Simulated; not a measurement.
# LuP (CsCl type): how the settings move a single-point run

Aim: see which settings change the result for LuP (CsCl type), by how much, and at what cost.

Computed with an electronic-structure code (reference: DFT, LDA, all-electron PAW with datasets made for the crystal, scalar-relativistic, unless a step's input says otherwise).

4 further runs of the same task are left out: 4 that didn't finish.

### Step 1. The structure to begin with

The structure is cubic, space group Pm-3m (No. 221). Conventional cell: a = 2.796 Å, b = 2.796 Å, c = 2.796 Å, α = 90.00°, β = 90.00°, γ = 90.00°. Around Lu (site symmetry m-3m) lie 8 P at 2.42 Å. P (site symmetry m-3m) is surrounded by 8 Lu at 2.42 Å.

Coordinates:

```cif
data_structure
_symmetry_space_group_name_H-M 'P 1'
_symmetry_Int_Tables_number 1
_cell_length_a 2.7965
_cell_length_b 2.7965
_cell_length_c 2.7965
_cell_angle_alpha 90.000
_cell_angle_beta 90.000
_cell_angle_gamma 90.000
_cell_volume 21.87
loop_
_atom_site_label
_atom_site_type_symbol
_atom_site_fract_x
_atom_site_fract_y
_atom_site_fract_z
_atom_site_occupancy
Lu1 Lu 0.00000 0.00000 0.00000 1
P1 P 0.50000 0.50000 0.50000 1
```

### Step 2. The reference run

input.yaml

```yaml
crystal:
  lattice:
    - [2.7964760528, 0.0, 0.0]
    - [0.0, 2.7964760528, 0.0]
    - [0.0, 0.0, 2.7964760528]
  atoms:
    - { symbol: Lu, position: [0.0, 0.0, 0.0] }
    - { symbol: P, position: [0.5, 0.5, 0.5] }
kpoints:
  mp_grid: { grid: [12, 12, 12] }
scf:
  occupations: { method: fermi_dirac, width: 0.1 }
hamiltonian:
  xc: lda
  pseudopotentials: { kind: all_electron, datasets: crystal }
output:
  forces: true
  stress: true
  eigenvalues: true
```

Run with:

```
$ dft run input.yaml --threads 1 --pin off --max-ram 2048MiB --backend cpu --events-out ev --progress --plain --runs-dir out
```

Excerpt of the output:

```text
[...]
Basis set: ecut = 360 eV, 341 PW (Γ)
[...]
k-points: 84 of 1728
[...]
SCF iter   1: F=—  HF=-405281.385195 eV  |F-HF|=—  |Δ(HF+E_count)|=         —  Δρ=7.42e-2  dr2=1.55e0  ethr=5.04e-3  ⟨swp⟩=3.2  Hψ=7952  notcnv=0
preconditioner: auto → none  [metal: Δε(μ)=0.104 eV  Ē_g=13.449 eV  σ=0.100 eV  W_gap=0.25  n_scr=6 (ndim 8)  ℏωp=42.0 eV  f_vac=0.000  D(μ)=1.15/eV (n_scr^D=6)  sad-step TF]
[...]
SCF iter   2: F=—  HF=-405281.141397 eV  |F-HF|=—  |Δ(HF+E_count)|=   2.44e-1  Δρ=1.82e-2  dr2=4.88e-2  ethr=1.68e-4  ⟨swp⟩=2.3  Hψ=7229  notcnv=0
[...]
SCF iter   8: F=—  HF=-405280.973091 eV  |F-HF|=—  |Δ(HF+E_count)|=   2.65e-7  Δρ=3.47e-5  dr2=2.27e-7  ethr=1.14e-8  ⟨swp⟩=3.0  Hψ=3300  notcnv=0
SCF iter   9: F=-405280.973090 eV  HF=-405280.973090 eV  |F-HF|=1.25e-8  |Δ(HF+E_count)|=   2.69e-7  Δρ=5.96e-6  dr2=1.02e-8  ethr=7.57e-10  ⟨swp⟩=3.0  Hψ=4143  notcnv=0
[...]
SCF converged after 9 iterations
Free energy (F): -405280.973092 eV
[...]
E sigma→0 (E₀):  -405280.950417 eV
[...]
Fermi energy:    29.107707 eV
[...]
  P = ⅓ Tr σ = 142.4857 GPa (1424.857 kbar)
[...]
```

Wall time 12 s (1 thread of Arm Neoverse V1, shared host); peak memory 0.59 GiB.

### Step 3. Changing settings: mp_grid.grid [18, 18, 18]

Edit input.yaml of step 2 so:

```diff
@@ -9,3 +9,3 @@
 kpoints:
-  mp_grid: { grid: [12, 12, 12] }
+  mp_grid: { grid: [18, 18, 18] }
 scf:
```

Run with:

```
$ dft run input.yaml --threads 1 --pin off --max-ram 2048MiB --backend cpu --events-out ev --progress --plain --runs-dir out
```

The log of the run:

```text
hamiltonian.pseudopotentials.datasets: crystal makes datasets for this crystal and solves the spheres of its atoms anew in each pass: cutoff 360.0 eV, the density's 1440.0 eV; for an error of 0.50 meV an atom under PBE, 1.0 meV for the cell; an energy difference from a run of another recipe may be off by several times the error for the cell, under r2SCAN by more, where some 0.1 meV an atom stays at smaller errors; P in spheres of 1.042 Å, 5 of its electrons in bands, 8 on its site; Lu in spheres of 1.376 Å, 25 of its electrons in bands; only band paths and densities of states list, in semicore columns, the levels of the semicore shells that are solved separately: 2s of P, 2p of P
Engine: dft
Pseudopotentials: kind: all_electron
Pseudopotential: Lu, paw, valence charge 25, recommended cutoff 360 eV (normal), Koelling and Harmon's equation, gaussian nucleus
Pseudopotential: P, paw, valence charge 13, recommended cutoff 360 eV (normal), Koelling and Harmon's equation, gaussian nucleus
Functional definition: SPW92
  exchange = slater_x
  correlation = pw_c
Crystal: 2 atoms, lattice volume = 21.869 Å³
Basis set: ecut = 360 eV, 341 PW (Γ)
Bands: 19, of which v1, the nominal top of the filled ones, is band 15 counted from 1 (14 counted from 0)
Symmetry: 48 space group operations
Space group: Pm-3m (ITA 221), of the structure as read, at distance tolerance 2.8e-5 Å
k-points: 220 of 5832
Non-local potential: Lu, projectors of the file, l = 0: 2, l = 1: 2, l = 2: 1, l = 3: 2
Non-local potential: P, projectors of the file, l = 0: 1, l = 1: 1
PAW form: soft (Blöchl's): semilocal exchange-correlation on the pseudo side does not see the compensation charge
PAW one-centre angular grid: Lu, 590 points (default); XC on its mesh's 1827 points in the sphere
PAW one-centre angular grid: P, 110 points (default); XC on its mesh's 1899 points in the sphere
Initial density: superposition of atomic densities (neutral atoms: chi_scale 0, normalization atom)
Initial wavefunctions: pseudopotential atomic-orbital guess
Functional: x = slater, c = lda
iter 1 solved again at ethr=5.05e-3 eV; its pass at ethr=1.00e-1 eV (dr2=1.52e0 eV) is discarded
SCF iter   1: F=—  HF=-405281.385616 eV  |F-HF|=—  |Δ(HF+E_count)|=         —  Δρ=7.41e-2  dr2=1.55e0  ethr=5.05e-3  ⟨swp⟩=3.3  Hψ=20831  notcnv=0
preconditioner: auto → none  [metal: Δε(μ)=0.014 eV  Ē_g=13.455 eV  σ=0.100 eV  W_gap=0.03  n_scr=6 (ndim 8)  ℏωp=42.0 eV  f_vac=0.000  D(μ)=1.24/eV (n_scr^D=18)  sad-step TF]
iter 2 solved again at ethr=1.71e-4 eV; its pass at ethr=5.05e-3 eV (dr2=5.12e-2 eV) is discarded
SCF iter   2: F=—  HF=-405281.140227 eV  |F-HF|=—  |Δ(HF+E_count)|=   2.45e-1  Δρ=1.82e-2  dr2=4.94e-2  ethr=1.71e-4  ⟨swp⟩=2.2  Hψ=18945  notcnv=0  defer=2
SCF iter   3: F=—  HF=-405280.973411 eV  |F-HF|=—  |Δ(HF+E_count)|=   1.67e-1  Δρ=1.30e-2  dr2=3.12e-2  ethr=1.65e-4  ⟨swp⟩=3.1  Hψ=11855  notcnv=0  defer=1
SCF iter   4: F=—  HF=-405280.964763 eV  |F-HF|=—  |Δ(HF+E_count)|=   8.65e-3  Δρ=3.19e-3  dr2=2.64e-3  ethr=1.04e-4  ⟨swp⟩=3.0  Hψ=10056  notcnv=0  defer=2
SCF iter   5: F=—  HF=-405280.970927 eV  |F-HF|=—  |Δ(HF+E_count)|=   6.16e-3  Δρ=2.36e-3  dr2=1.25e-3  ethr=8.78e-6  ⟨swp⟩=3.0  Hψ=12328  notcnv=0  defer=1
SCF iter   6: F=—  HF=-405280.973830 eV  |F-HF|=—  |Δ(HF+E_count)|=   2.90e-3  Δρ=7.05e-4  dr2=1.36e-4  ethr=4.17e-6  ⟨swp⟩=3.0  Hψ=8695  notcnv=0  defer=1
SCF iter   7: F=—  HF=-405280.973802 eV  |F-HF|=—  |Δ(HF+E_count)|=   2.86e-5  Δρ=1.20e-4  dr2=3.25e-6  ethr=4.53e-7  ⟨swp⟩=2.9  Hψ=9131  notcnv=0  defer=1
SCF iter   8: F=—  HF=-405280.973802 eV  |F-HF|=—  |Δ(HF+E_count)|=   2.42e-7  Δρ=3.53e-5  dr2=2.35e-7  ethr=1.08e-8  ⟨swp⟩=3.0  Hψ=8678  notcnv=0  defer=1
SCF iter   9: F=-405280.973801 eV  HF=-405280.973801 eV  |F-HF|=1.31e-8  |Δ(HF+E_count)|=   2.77e-7  Δρ=6.28e-6  dr2=1.15e-8  ethr=7.84e-10  ⟨swp⟩=3.0  Hψ=10898  notcnv=0
SCF 1 converged in 9 iterations: F = -405280.973803 eV  dr2 = 1.15e-8
  Residual-converged pass: ⟨swp⟩=3.0  Hψ=9295  notcnv=0  max |occ|·‖R‖ = 5.2e-6 eV (tolerance 5.3e-6 eV)  dr2=1.26e-8  dr2_onsite=7.22e-9  max |Δocc| = 3.5e-9
SCF converged after 9 iterations
Free energy (F): -405280.973803 eV
Harris-Foulkes:  -405280.973803 eV  (|F-HF|=1.31e-8)
Internal energy: -405280.928675 eV  (E = F + TS)
E sigma→0 (E₀):  -405280.951239 eV
Entropy (-TS):   -0.045129 eV (-22.564 meV/atom)
Past the cutoff: the bands carry plane waves up to 1.75 times it, of which those up to 1.5 times it add -0.000295 eV an atom, each by itself; the spheres take 0.000161 eV an atom off the energy for waves past 1.75 times it
By the cutoff:   a pressure is off by up to 0.007 GPa (1.2 times the spheres' own share and the shells' term, over an atom's volume, and 0.004 GPa: a bound that held against runs at twice the plane waves)
Past the cutoffs: a stress includes 0.0046 GPa for waves and charges beyond them, in addition to the slope of what the spheres take
In the spheres:  the bands' charges fall short by 7.9e-7 e at most (sound up to 1e-3), those of shells solved beside the bands by 7.9e-9 e (sound up to 5e-4)
Fermi energy:    29.104835 eV
--- Per-component energies (eV) ---
  The terms above E_closure are by the made datasets' own strengths, without shells solved beside the bands.
--- Forces (eV/Å), atoms counted from 1 ---
  atom   1  Lu    -0.00000000     0.00000000     0.00000000
  atom   2  P      0.00000000    -0.00000000     0.00000000
  max |Σ_I F_I| component: 1.80e-29 eV/Å
--- Stress (GPa, compression-positive) ---
      142.246818       0.000000       0.000000
        0.000000     142.246818       0.000000
       -0.000000       0.000000     142.246818
  P = ⅓ Tr σ = 142.2468 GPa (1422.468 kbar)
  It holds what live shells' own plane waves past their cutoff add
--- Band table (eV; the first three rows and the last of 220) ---
  k-point 0: bands = ["-26.2464", "3.5057", "3.5057", "3.5057", "13.8621", "24.7542", "24.7542", "24.7542", "24.8151", "24.8151", "24.8151", "24.9516", "25.7206", "25.7206", "31.2715", "31.2715", "31.2715"]
  k-point 1: bands = ["-26.2414", "3.4172", "3.5132", "3.5132", "13.9738", "24.7386", "24.7578", "24.7578", "24.7930", "24.8174", "24.8174", "24.9488", "25.7213", "25.7898", "31.0883", "31.0883", "31.2222"]
  k-point 2: bands = ["-26.2271", "3.1713", "3.5348", "3.5348", "14.2930", "24.6894", "24.7419", "24.7684", "24.7684", "24.8248", "24.8248", "24.9411", "25.6639", "25.9811", "30.6156", "30.6156", "31.1959"]
  k-point 219: bands = ["-25.7741", "2.1619", "2.1619", "2.1619", "20.9741", "21.0347", "21.0347", "21.0347", "24.8604", "24.8604", "24.8604", "25.0076", "25.0076", "25.0076", "25.7521", "36.6691", "36.6691"]
```

Run time: 28 s. Hardware: 1 thread of Arm Neoverse V1, shared host; peak memory 0.75 GiB.

Changing the k-point mesh leaves the energy as it was (-0.4 meV/atom). Cost: 28 s against 12 s.

### Step 4. Comparison

| run | ending | energy change | pressure (GPa) | gap (eV) | force (eV/Å) | cycles | time |
| --- | --- | --- | --- | --- | --- | --- | --- |
| reference | converged | 0 | 142.5 | 0.00 | 0.00 | 9 | 12 s |
| 1: mp_grid.grid [18, 18, 18] | converged | -0.4 meV/atom | 142.2 | 0.00 | 0.00 | 9 | 28 s |

Residual by cycle in the longest SCF loop of each run; runs are numbered as in the table. The quantity is the density residual dr2, in eV.

| cycle | reference | run 1 |
| --- | --- | --- |
| 1 | 1.55 | 1.55 |
| 2 | 0.0488 | 0.0494 |
| 3 | 0.0311 | 0.0312 |
| 4 | 0.00257 | 0.00264 |
| 5 | 0.00128 | 0.00125 |
| 6 | 1.4e-4 | 1.4e-4 |
| 7 | 3.4e-6 | 3.2e-6 |
| 8 | 2.3e-7 | 2.3e-7 |
| 9 | 1.0e-8 | 1.2e-8 |

**Reading.** Changing the k-point mesh hardly moves the energy: -0.4 meV/atom. Cost: 28 s against 12 s. The structure is not at rest: the sound run finds 142 GPa, so these are no properties of the relaxed crystal. 
